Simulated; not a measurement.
# InBiO: one candidate structure

Aim: relax InBiO from this start, LiBeAs type (P4/nmm, No. 129), and see where it ends.

Method: DFT PBE, scalar-relativistic, plane waves, PAW.

### 1 The system as given

Symmetry: P4/nmm, No. 129, tetragonal system. The conventional cell has a = 4.333 Å, b = 4.333 Å, c = 7.188 Å, α = 90.00°, β = 90.00°, γ = 90.00°. Around In (site symmetry 4mm) lie 5 O at 3.06 to 3.21 Å and 4 Bi at 3.34 Å. Bi (site symmetry -4m2) is surrounded by 4 O at 2.69 Å and 4 Bi at 3.06 Å. O (site symmetry 4mm) has 4 Bi at 2.69 Å and 5 In at 3.06 to 3.21 Å in its first shell of neighbours.

As a file:

```cif
data_structure
_symmetry_space_group_name_H-M 'P 1'
_symmetry_Int_Tables_number 1
_cell_length_a 4.3330
_cell_length_b 4.3330
_cell_length_c 7.1877
_cell_angle_alpha 90.000
_cell_angle_beta 90.000
_cell_angle_gamma 90.000
_cell_volume 134.95
loop_
_atom_site_label
_atom_site_type_symbol
_atom_site_fract_x
_atom_site_fract_y
_atom_site_fract_z
_atom_site_occupancy
In1 In 0.00000 0.50000 0.35300 1
In2 In 0.50000 0.00000 0.64700 1
Bi1 Bi 0.00000 0.00000 0.00000 1
Bi2 Bi 0.50000 0.50000 0.00000 1
O1 O 0.00000 0.50000 0.77830 1
O2 O 0.50000 0.00000 0.22170 1
```

This is candidate A: LiBeAs type (P4/nmm, No. 129).

### 2 A first look at the start (candidate A)

File input.yaml:

```yaml
crystal:
  lattice:
    - [4.3329874216, 0.0, 0.0]
    - [0.0, 4.3329874216, 0.0]
    - [0.0, 0.0, 7.1877430714]
  atoms:
    - { symbol: In, position: [0.0, 0.5, 0.353] }
    - { symbol: In, position: [0.5, 0.0, 0.647] }
    - { symbol: Bi, position: [0.0, 0.0, 0.0] }
    - { symbol: Bi, position: [0.5, 0.5, 0.0] }
    - { symbol: O, position: [0.0, 0.5, 0.7783] }
    - { symbol: O, position: [0.5, 0.0, 0.2217] }
basis:
  ecutwfc: 420
kpoints:
  mp_grid: { grid: [4, 4, 4] }
hamiltonian:
  xc: pbe
scf:
  occupations: { method: gaussian, width: 0.1 }
  lower_state_search: "off"
output:
  forces: true
  stress: true
  eigenvalues: true
```

On the command line:

```console
> dft run input.yaml --threads 1 --pin off --max-ram 2560MiB --backend cpu --events-out ev --progress --plain --runs-dir out
```

The log of the run (excerpt; [...] marks lines left out):

```text
Warning: RAYON_NUM_THREADS=1 ignored (pool sized by the plan → 1); use --threads N
[...]
Pseudopotentials: kind: paw
Pseudopotential: In, paw, valence charge 13, recommended cutoff 420 eV (normal), In.paw
Pseudopotential: Bi, paw, valence charge 15, recommended cutoff 420 eV (normal), Bi.paw
Pseudopotential: O, paw, valence charge 6, recommended cutoff 420 eV (normal), O.paw
Functional definition: PBE
[...]
Crystal: 6 atoms, lattice volume = 134.948 Å³
Basis set: ecut = 420 eV, 2633 PW (Γ), exchange–correlation on 60×60×100 points (8 copies of the dense FFT grid, shifted against one another)
Bands: 41, of which v1, the nominal top of the filled ones, is band 34 counted from 1 (33 counted from 0)
Symmetry: 16 space group operations
Space group: P4/nmm (ITA 129), of the structure as read, at distance tolerance 5.1e-5 Å
k-points: 18 of 64
[...]
SCF iter   1: F=—  HF=-37118.021062 eV  |F-HF|=—  |Δ(HF+E_count)|=         —  Δρ=3.88e-3  dr2=4.02e-2  ethr=1.77e-3  ⟨swp⟩=7.1  Hψ=3070  notcnv=0
[...]
SCF iter   8: F=-37118.015969 eV  HF=-37118.015969 eV  |F-HF|=9.24e-10  |Δ(HF+E_count)|=   9.15e-9  Δρ=1.92e-6  dr2=8.72e-9  ethr=1.47e-10  ⟨swp⟩=4.4  Hψ=2185  notcnv=0
[...]
SCF converged after 8 iterations
Free energy (F): -37118.015969 eV
[...]
E sigma→0 (E₀):  -37117.998569 eV
Entropy (-TS):   -0.034800 eV (-5.800 meV/atom)
Fermi energy:    9.931126 eV
[...]
--- Forces (eV/Å), atoms counted from 1 ---
  atom   1  In     0.00000000     0.00000000     1.04488259
  atom   2  In     0.00000000     0.00000000    -1.04488259
  atom   3  Bi    -0.00000000     0.00000000    -0.00000000
  atom   4  Bi    -0.00000000     0.00000000    -0.00000000
  atom   5  O      0.00000000     0.00000000    -0.45316365
  atom   6  O      0.00000000     0.00000000     0.45316365
[...]
--- Stress (GPa, compression-positive) ---
        2.780093       0.000000       0.000000
        0.000000       2.780093       0.000000
        0.000000       0.000000       3.283296
  P = ⅓ Tr σ = 2.9478 GPa (29.478 kbar)
--- Band table (eV; the first three rows and the last of 18) ---
[...]
```

Run time: 3.4 s. Hardware: 1 thread of Intel Xeon 6975P-C (Granite Rapids), shared host; peak memory 0.48 GiB.

Read-out: pressure 2.9 GPa, largest force 1.04 eV/Å, gap on this mesh none (metal). With stress or forces this large, a rough relaxation on a coarse mesh goes ahead of the careful one.

### 3 Rough relaxation on the coarse mesh (candidate A)

Changes to input.yaml since step 2:

```diff
@@ -25 +25,6 @@
   eigenvalues: true
+relax:
+  adjacent_minimum: "off"
+  f_tol: 0.04
+  max_steps: 70
+  cell: { stress_tol: 0.4 }
```

On the command line:

```console
> dft run input.yaml --threads 1 --pin off --max-ram 2560MiB --backend cpu --events-out ev --progress --plain --runs-dir out
```

The log of the run:

```text
Warning: RAYON_NUM_THREADS=1 ignored (pool sized by the plan → 1); use --threads N
Engine: dft, x86_64-unknown-linux-gnu
[... 5 set-up lines as earlier in the session ...]
  parameter kappa = 0.804
  parameter beta = 0.06672455060314922
  exchange = pbe_x(kappa = kappa, mu = beta*pi^2/3)
  correlation = pbe_c(beta = beta)
Crystal: 6 atoms, lattice volume = 134.948 Å³
Basis set: ecut = 420 eV, 2633 PW (Γ), exchange–correlation on 60×60×100 points (8 copies of the dense FFT grid, shifted against one another)
Bands: 41, of which v1, the nominal top of the filled ones, is band 34 counted from 1 (33 counted from 0)
[... 2 set-up lines as earlier in the session ...]
k-points: 18 of 64
Non-local potential: In, projectors of the file, l = 0: 2, l = 1: 2, l = 2: 2, l = 3: 2
Non-local potential: Bi, projectors of the file, l = 0: 2, l = 1: 2, l = 2: 2, l = 3: 2
Non-local potential: O, projectors of the file, l = 0: 2, l = 1: 2, l = 2: 1
PAW form: soft (Blöchl's): semilocal exchange-correlation on the pseudo side does not see the compensation charge
PAW one-centre angular grid: In, 590 points (default); XC on 64 Gauss nodes
PAW one-centre angular grid: Bi, 590 points (default); XC on 64 Gauss nodes
PAW one-centre angular grid: O, 110 points (default); XC on 64 Gauss nodes
Initial density: superposition of atomic densities (neutral atoms: chi_scale 0, normalization atom), corrected by the library's trained network
Initial wavefunctions: pseudopotential atomic-orbital guess
Functional: x = pbe(κ = 0.804, μ = 0.2195149727645171), c = pbe(β = 0.06672455060314922)
SCF iter   1: F=—  HF=-37118.021062 eV  |F-HF|=—  |Δ(HF+E_count)|=         —  Δρ=3.88e-3  dr2=4.02e-2  ethr=1.77e-3  ⟨swp⟩=7.1  Hψ=3070  notcnv=0
preconditioner: auto → Kerker (q_TF=auto, 2.434 Å⁻¹)  [metal: Δε(μ)=0.048 eV  Ē_g=16.017 eV  σ=0.100 eV  W_gap=0.25  n_scr=36 (ndim 8)  ℏωp=26.4 eV  f_vac=0.000  D(μ)=6.29/eV (n_scr^D=50)]
SCF iter   2: F=—  HF=-37118.018313 eV  |F-HF|=—  |Δ(HF+E_count)|=   2.75e-3  Δρ=2.07e-3  dr2=1.64e-2  ethr=5.92e-5  ⟨swp⟩=1.2  Hψ=899  notcnv=0
SCF iter   3: F=—  HF=-37118.016256 eV  |F-HF|=—  |Δ(HF+E_count)|=   2.06e-3  Δρ=5.50e-4  dr2=1.19e-3  ethr=2.41e-5  ⟨swp⟩=1.9  Hψ=760  notcnv=0
SCF iter   4: F=—  HF=-37118.016155 eV  |F-HF|=—  |Δ(HF+E_count)|=   1.02e-4  Δρ=2.04e-4  dr2=8.60e-5  ethr=1.75e-6  ⟨swp⟩=2.0  Hψ=858  notcnv=0
SCF iter   5: F=—  HF=-37118.015966 eV  |F-HF|=—  |Δ(HF+E_count)|=   1.89e-4  Δρ=6.53e-5  dr2=1.03e-5  ethr=1.26e-7  ⟨swp⟩=2.1  Hψ=1091  notcnv=0
SCF iter   6: F=—  HF=-37118.015968 eV  |F-HF|=—  |Δ(HF+E_count)|=   2.55e-6  Δρ=1.95e-5  dr2=7.35e-7  ethr=1.51e-8  ⟨swp⟩=2.3  Hψ=1044  notcnv=0
SCF iter   7: F=—  HF=-37118.015969 eV  |F-HF|=—  |Δ(HF+E_count)|=   2.95e-7  Δρ=7.16e-6  dr2=1.09e-7  ethr=1.47e-10  ⟨swp⟩=10.0  Hψ=3569  notcnv=0
SCF iter   8: F=-37118.015969 eV  HF=-37118.015969 eV  |F-HF|=8.88e-10  |Δ(HF+E_count)|=   9.18e-9  Δρ=1.92e-6  dr2=8.72e-9  ethr=1.47e-10  ⟨swp⟩=4.4  Hψ=2231  notcnv=0
SCF 1 converged in 8 iterations: F = -37118.015969 eV  dr2 = 8.72e-9
relax step   1: F+E_penalty+E_count = -37118.01596879 eV  Δ(F+E_penalty+E_count) = +0.000e0 eV  max|allowed force component| = 1.045e0 eV/Å  Δτ_max = 0.0000 Å  P = +2.948 GPa  Ω = 134.948 Å³  (8 SCF iters, dr2 threshold 1.00e-7 eV, accepted)
[... from here on, the SCF cycles and remarks between the steps are left out ...]
relax step   2: F+E_penalty+E_count = -37118.42229500 eV  Δ(F+E_penalty+E_count) = -4.063e-1 eV  max|allowed force component| = 6.402e-1 eV/Å  Δτ_max = 0.1967 Å  P = -1.418 GPa  Ω = 140.488 Å³  energy of the carried Pulay correction = -7.177e-3 eV  (7 SCF iters, dr2 threshold 6.00e-7 eV, accepted)
relax step   3: F+E_penalty+E_count = -37118.94570306 eV  Δ(F+E_penalty+E_count) = -5.234e-1 eV  max|allowed force component| = 6.399e-1 eV/Å  Δτ_max = 0.1957 Å  P = -0.950 GPa  Ω = 136.977 Å³  energy of the carried Pulay correction = -2.662e-3 eV  (7 SCF iters, dr2 threshold 6.00e-7 eV, accepted)
relax step   4: F+E_penalty+E_count = -37118.81814565 eV  Δ(F+E_penalty+E_count) = +1.276e-1 eV  max|allowed force component| = 2.215e0 eV/Å  Δτ_max = 0.1951 Å  P = +4.366 GPa  Ω = 133.892 Å³  energy of the carried Pulay correction = +1.402e-3 eV  (7 SCF iters, dr2 threshold 6.00e-7 eV, rejected (line search))
relax step   5: F+E_penalty+E_count = -37119.10159065 eV  Δ(F+E_penalty+E_count) = -1.559e-1 eV  max|allowed force component| = 4.837e-1 eV/Å  Δτ_max = 0.0620 Å  P = -0.094 GPa  Ω = 134.834 Å³  energy of the carried Pulay correction = +1.518e-4 eV  (9 SCF iters, accepted)
relax step   6: F+E_penalty+E_count = -37119.24417163 eV  Δ(F+E_penalty+E_count) = -1.426e-1 eV  max|allowed force component| = 3.034e-1 eV/Å  Δτ_max = 0.0718 Å  P = +0.702 GPa  Ω = 134.032 Å³  energy of the carried Pulay correction = +1.216e-3 eV  (7 SCF iters, dr2 threshold 6.00e-7 eV, accepted)
relax step   7: F+E_penalty+E_count = -37119.40158417 eV  Δ(F+E_penalty+E_count) = -1.574e-1 eV  max|allowed force component| = 1.616e0 eV/Å  Δτ_max = 0.1473 Å  P = +1.459 GPa  Ω = 135.439 Å³  energy of the carried Pulay correction = -6.474e-4 eV  (7 SCF iters, dr2 threshold 6.00e-7 eV, accepted)
relax step   8: F+E_penalty+E_count = -37119.63725873 eV  Δ(F+E_penalty+E_count) = -2.357e-1 eV  max|allowed force component| = 1.425e0 eV/Å  Δτ_max = 0.1921 Å  P = +0.406 GPa  Ω = 138.490 Å³  energy of the carried Pulay correction = -4.622e-3 eV  (8 SCF iters, dr2 threshold 6.00e-7 eV, accepted)
relax step   9: F+E_penalty+E_count = -37119.70129305 eV  Δ(F+E_penalty+E_count) = -6.403e-2 eV  max|allowed force component| = 8.087e-1 eV/Å  Δτ_max = 0.1814 Å  P = -1.672 GPa  Ω = 138.814 Å³  energy of the carried Pulay correction = -5.039e-3 eV  (7 SCF iters, dr2 threshold 6.00e-7 eV, accepted)
relax step  10: F+E_penalty+E_count = -37119.76173901 eV  Δ(F+E_penalty+E_count) = -6.045e-2 eV  max|allowed force component| = 2.055e-1 eV/Å  Δτ_max = 0.0812 Å  P = +0.850 GPa  Ω = 134.435 Å³  energy of the carried Pulay correction = +6.800e-4 eV  (6 SCF iters, dr2 threshold 6.00e-7 eV, accepted)
relax step  11: F+E_penalty+E_count = -37119.77203758 eV  Δ(F+E_penalty+E_count) = -1.030e-2 eV  max|allowed force component| = 5.984e-2 eV/Å  Δτ_max = 0.0214 Å  P = +0.135 GPa  Ω = 135.861 Å³  energy of the carried Pulay correction = -1.203e-3 eV  (5 SCF iters, dr2 threshold 6.00e-7 eV, accepted)
relax step  12: F+E_penalty+E_count = -37119.77803201 eV  Δ(F+E_penalty+E_count) = -5.994e-3 eV  max|allowed force component| = 1.762e-1 eV/Å  Δτ_max = 0.0554 Å  P = -0.436 GPa  Ω = 137.678 Å³  energy of the carried Pulay correction = -3.573e-3 eV  (5 SCF iters, dr2 threshold 6.00e-7 eV, accepted)
relax step  13: F+E_penalty+E_count = -37119.79666769 eV  Δ(F+E_penalty+E_count) = -1.864e-2 eV  max|allowed force component| = 6.324e-2 eV/Å  Δτ_max = 0.0732 Å  P = -0.790 GPa  Ω = 137.614 Å³  energy of the carried Pulay correction = -3.490e-3 eV  (6 SCF iters, dr2 threshold 6.00e-7 eV, accepted)
relax step  14: F+E_penalty+E_count = -37119.81897996 eV  Δ(F+E_penalty+E_count) = -2.231e-2 eV  max|allowed force component| = 1.058e-2 eV/Å  Δτ_max = 0.1072 Å  P = -0.491 GPa  Ω = 136.050 Å³  energy of the carried Pulay correction = -1.450e-3 eV  (7 SCF iters, dr2 threshold 6.00e-7 eV, accepted)
relax step  15: F+E_penalty+E_count = -37119.84549583 eV  Δ(F+E_penalty+E_count) = -2.652e-2 eV  max|allowed force component| = 2.091e-1 eV/Å  Δτ_max = 0.1763 Å  P = +0.162 GPa  Ω = 133.499 Å³  energy of the carried Pulay correction = +1.926e-3 eV  (7 SCF iters, dr2 threshold 6.00e-7 eV, accepted)
relax step  16: F+E_penalty+E_count = -37119.90083633 eV  Δ(F+E_penalty+E_count) = -5.534e-2 eV  max|allowed force component| = 5.250e-1 eV/Å  Δτ_max = 0.1946 Å  P = +0.775 GPa  Ω = 130.508 Å³  energy of the carried Pulay correction = +5.968e-3 eV  (7 SCF iters, dr2 threshold 6.00e-7 eV, accepted)
relax step  17: F+E_penalty+E_count = -37119.98431638 eV  Δ(F+E_penalty+E_count) = -8.348e-2 eV  max|allowed force component| = 7.143e-1 eV/Å  Δτ_max = 0.1930 Å  P = +1.551 GPa  Ω = 127.802 Å³  energy of the carried Pulay correction = +9.705e-3 eV  (7 SCF iters, dr2 threshold 6.00e-7 eV, accepted)
relax step  18: F+E_penalty+E_count = -37120.17084955 eV  Δ(F+E_penalty+E_count) = -1.865e-1 eV  max|allowed force component| = 6.270e-1 eV/Å  Δτ_max = 0.1923 Å  P = +0.605 GPa  Ω = 128.380 Å³  energy of the carried Pulay correction = +8.901e-3 eV  (7 SCF iters, dr2 threshold 6.00e-7 eV, accepted)
relax step  19: F+E_penalty+E_count = -37120.35482064 eV  Δ(F+E_penalty+E_count) = -1.840e-1 eV  max|allowed force component| = 7.136e-1 eV/Å  Δτ_max = 0.1921 Å  P = +0.435 GPa  Ω = 128.134 Å³  energy of the carried Pulay correction = +9.243e-3 eV  (7 SCF iters, dr2 threshold 6.00e-7 eV, accepted)
relax step  20: F+E_penalty+E_count = -37120.61396728 eV  Δ(F+E_penalty+E_count) = -2.591e-1 eV  max|allowed force component| = 5.789e-1 eV/Å  Δτ_max = 0.1928 Å  P = -0.787 GPa  Ω = 130.143 Å³  energy of the carried Pulay correction = +6.468e-3 eV  (7 SCF iters, dr2 threshold 6.00e-7 eV, accepted)
relax step  21: F+E_penalty+E_count = -37120.81365830 eV  Δ(F+E_penalty+E_count) = -1.997e-1 eV  max|allowed force component| = 3.955e-1 eV/Å  Δτ_max = 0.1951 Å  P = +0.139 GPa  Ω = 129.457 Å³  energy of the carried Pulay correction = +7.412e-3 eV  (7 SCF iters, dr2 threshold 6.00e-7 eV, accepted)
relax step  22: F+E_penalty+E_count = -37120.89373734 eV  Δ(F+E_penalty+E_count) = -8.008e-2 eV  max|allowed force component| = 1.152e-1 eV/Å  Δτ_max = 0.1912 Å  P = +1.044 GPa  Ω = 130.561 Å³  energy of the carried Pulay correction = +5.897e-3 eV  (7 SCF iters, dr2 threshold 6.00e-7 eV, accepted)
relax step  23: F+E_penalty+E_count = -37120.87486715 eV  Δ(F+E_penalty+E_count) = +1.887e-2 eV  max|allowed force component| = 1.976e-1 eV/Å  Δτ_max = 0.1917 Å  P = -1.110 GPa  Ω = 134.648 Å³  energy of the carried Pulay correction = +3.980e-4 eV  (6 SCF iters, dr2 threshold 6.00e-7 eV, rejected (line search))
relax step  24: F+E_penalty+E_count = -37120.90775187 eV  Δ(F+E_penalty+E_count) = -1.401e-2 eV  max|allowed force component| = 2.458e-2 eV/Å  Δτ_max = 0.0833 Å  P = +0.202 GPa  Ω = 132.336 Å³  energy of the carried Pulay correction = +3.488e-3 eV  (8 SCF iters, accepted)
relax step  25: F+E_penalty+E_count = -37120.90643479 eV  Δ(F+E_penalty+E_count) = +1.317e-3 eV  max|allowed force component| = 1.000e-2 eV/Å  Δτ_max = 0.0083 Å  P = -0.200 GPa  Ω = 133.473 Å³  energy of the carried Pulay correction = +1.961e-3 eV  (6 SCF iters, dr2 threshold 4.84e-7 eV, accepted)
relax step  26: F+E_penalty+E_count = -37121.01979219 eV  Δ(F+E_penalty+E_count) = -1.134e-1 eV  max|allowed force component| = 1.196e-2 eV/Å  Δτ_max = 0.0000 Å  P = +0.806 GPa  Ω = 133.473 Å³  stress off target by 1.43e0 GPa  SCF on the basis re-selected at this cell (its energy is not comparable with the rows above)  (6 SCF iters)
relax step  27: F+E_penalty+E_count = -37121.03305202 eV  Δ(F+E_penalty+E_count) = -1.326e-2 eV  max|allowed force component| = 1.577e-2 eV/Å  Δτ_max = 0.0064 Å  P = +0.069 GPa  Ω = 134.301 Å³  energy of the carried Pulay correction = -8.134e-4 eV  (6 SCF iters, dr2 threshold 6.00e-7 eV, accepted)
relax step  28: F+E_penalty+E_count = -37121.03416776 eV  Δ(F+E_penalty+E_count) = -1.116e-3 eV  max|allowed force component| = 1.586e-2 eV/Å  Δτ_max = 0.0000 Å  P = +0.082 GPa  Ω = 134.301 Å³  stress off target by 1.31e-1 GPa  SCF on the basis re-selected at this cell (its energy is not comparable with the rows above)  (6 SCF iters)
basis re-selected at this cell: Δ(F+E_penalty+E_count) = -1.116e-3 eV, ΔP = +0.013 GPa vs the last step (what re-selecting the basis moved, of the pressure what is left beyond the Pulay correction that the steps carried, after the strain that the cell walked since its last selection, with what the two solves' SCF thresholds leave and, on support functions, any second-order correction that the steps lacked; it is no measure of the basis error at this ecutwfc). This SCF's stress stands 1.31e-1 GPa from its target on what of the cell is left free (relax.cell.stress_tol is 4.00e-1 GPa) and its largest allowed force component is 1.59e-2 eV/Å (relax.f_tol is 4.00e-2 eV/Å): within both
SCF converged after 6 iterations
Free energy (F): -37121.034168 eV
Harris-Foulkes:  -37121.034168 eV  (|F-HF|=2.18e-11)
Internal energy: -37121.011070 eV  (E = F + TS)
E sigma→0 (E₀):  -37121.022619 eV
Entropy (-TS):   -0.023098 eV (-3.850 meV/atom)
Fermi energy:    10.092979 eV
--- Per-component energies (eV) ---
  E_band       = -252.419396
  E_kinetic    = 1430.074139
  E_local      = -5881.313123  (includes V_loc(G=0)·N_el)
  E_nonlocal   = 1952.506542
  E_hartree    = 2080.685591
  E_xc         = -881.886569
  E_vxc        = -675.908776  (∫ρ·V_xc dr)
  E_paw        = -29944.409148  (= ΣΔE_a)
  E_vpaw       = -1239.153165  (= ΣTr[D̂ρ^β])
  E_aug_tail   = 0.003887  (compensation charges beyond the density's cutoff)
  E_ewald      = -5876.672389
  E_smearing   = -0.023098  (= −TS)
  E_closure    = 0.000000  (closes the sum)
  Σ components = -37121.034168   (vs F -37121.034168, Δ=0.00e0)
--- Forces (eV/Å), atoms counted from 1 ---
  atom   1  In    -0.00000000     0.00000000     0.00466667
  atom   2  In    -0.00000000     0.00000000    -0.00466667
  atom   3  Bi     0.00000000     0.00000000    -0.00000000
  atom   4  Bi     0.00000000     0.00000000    -0.00000000
  atom   5  O      0.00000000     0.00000000     0.01586317
  atom   6  O      0.00000000     0.00000000    -0.01586317
  max |Σ_I F_I| component: 4.16e-17 eV/Å
--- Stress (GPa, compression-positive) ---
        0.130876       0.000000       0.000000
        0.000000       0.130876       0.000000
        0.000000       0.000000      -0.015342
  P = ⅓ Tr σ = 0.0821 GPa (0.821 kbar)
--- Band table (eV; the first three rows and the last of 18) ---
  k-point 0: bands = ["-13.4043", "-13.3602", "-13.1696", "-13.1531", "-13.1453", "-13.1297", "-13.1297", "-13.0887", "-13.0887", "-13.0174", "-8.7275", "-7.9248", "-4.4214", "-4.3439", "-4.2492", "-4.2492", "-4.1943", "-4.1846", "-4.1809", "-4.1809", "-4.1119", "-4.0300", "-0.4070", "0.4734", "3.7134", "3.7134", "4.0791", "4.8337", "5.6798", "5.6798", "7.0027", "7.7693", "10.5703", "10.5703", "10.6212", "10.6358", "13.5044", "13.5044", "13.9017", "13.9017", "14.7872"]
[... 3 lines left out ...]
--- Relaxed structure (26 steps of the walk, 24 accepted, 2 SCFs on fresh bases) ---
  F+E_penalty+E_count = -37121.03416776 eV   max|allowed force component| = 1.586e-2 eV/Å   (the final SCF, on the basis selected at the relaxed cell)
  cell:  # Å, volume = 134.3014 Å³
    - [4.953526454404268, -1.8506467072184022e-33, 0.0]
    - [1.0778491811272014e-33, 4.953526454404268, 0.0]
    - [0.0, 0.0, 5.473328541283472]
  atoms:
    - { symbol: In, position: [1.2881010261352926e-34, 0.49999999999999994, 0.4888333819225484] }
    - { symbol: In, position: [0.49999999999999994, -1.5819799884311381e-35, 0.5111666180774518] }
    - { symbol: Bi, position: [-1.7989573969278605e-34, -1.635152746702402e-35, 5.229134505709315e-19] }
    - { symbol: Bi, position: [0.49999999999999994, 0.49999999999999994, 5.229134505709317e-19] }
    - { symbol: O, position: [-1.0784665223522179e-35, 0.49999999999999994, 0.9126893944554276] }
    - { symbol: O, position: [0.49999999999999994, -1.7382427882487323e-35, 0.08731060554457266] }
```

Run time: 1.9 min. Hardware: 1 thread of Intel Xeon 6975P-C (Granite Rapids), shared host; peak memory 0.5 GiB.

Relaxation path:

| step | E - E(step 1) (eV/cell) | largest force component (eV/Å) | pressure (GPa) | volume (Å³) |
| --- | --- | --- | --- | --- |
| 1 | 0.0000 | 1.0449 | 2.95 | 134.95 |
| 2 | -0.4063 | 0.6402 | -1.42 | 140.49 |
| 3 | -0.9297 | 0.6399 | -0.95 | 136.98 |
| 4 | -0.8022 | 2.2148 | 4.37 | 133.89 |
| 5 | -1.0856 | 0.4837 | -0.09 | 134.83 |
| 6 | -1.2282 | 0.3034 | 0.70 | 134.03 |
| 7 | -1.3856 | 1.6161 | 1.46 | 135.44 |
| 8 | -1.6213 | 1.4246 | 0.41 | 138.49 |
| 9 | -1.6853 | 0.8087 | -1.67 | 138.81 |
| 10 | -1.7458 | 0.2055 | 0.85 | 134.43 |
| 11 | -1.7561 | 0.0598 | 0.14 | 135.86 |
| 12 | -1.7621 | 0.1762 | -0.44 | 137.68 |
| 13 | -1.7807 | 0.0632 | -0.79 | 137.61 |
| 14 | -1.8030 | 0.0106 | -0.49 | 136.05 |
| 15 | -1.8295 | 0.2091 | 0.16 | 133.50 |
| 16 | -1.8849 | 0.5250 | 0.78 | 130.51 |
| 17 | -1.9683 | 0.7143 | 1.55 | 127.80 |
| 18 | -2.1549 | 0.6270 | 0.61 | 128.38 |
| 19 | -2.3389 | 0.7136 | 0.44 | 128.13 |
| 20 | -2.5980 | 0.5789 | -0.79 | 130.14 |
| 21 | -2.7977 | 0.3955 | 0.14 | 129.46 |
| 22 | -2.8778 | 0.1152 | 1.04 | 130.56 |
| 23 | -2.8589 | 0.1976 | -1.11 | 134.65 |
| 24 | -2.8918 | 0.0246 | 0.20 | 132.34 |
| 25 | -2.8905 | 0.0100 | -0.20 | 133.47 |
| 26 | -3.0038 | 0.0120 | 0.81 | 133.47 |
| 27 | -3.0171 | 0.0158 | 0.07 | 134.30 |
| 28 | -3.0182 | 0.0159 | 0.08 | 134.30 |

Step 1 is the start. Steps 26, 28 each repeat the geometry before them on a plane-wave basis chosen anew, so the energy can jump there without any move. Steps 4, 23 were tried and not accepted. The walk judges its steps with a correction for the finite basis (Pulay term) that this column leaves out, so accepted steps can climb here and lower ones be refused.

|  | before | after | change |
| --- | --- | --- | --- |
| a (Å) | 4.333 | 4.954 | +14.3 % |
| b (Å) | 4.333 | 4.954 | +14.3 % |
| c (Å) | 7.188 | 5.473 | -23.9 % |
| volume (Å³/atom) | 22.49 | 22.38 | -0.5 % |
| shortest distance (Å) | 2.689 | 2.320 | -13.7 % |
| space group (0.01 Å) | P4/nmm | P4/nmm | same |

Forces and stress were held to the start's 16 operations: a distortion of lower symmetry was not tested.

(Continued in part 2 of 2.)
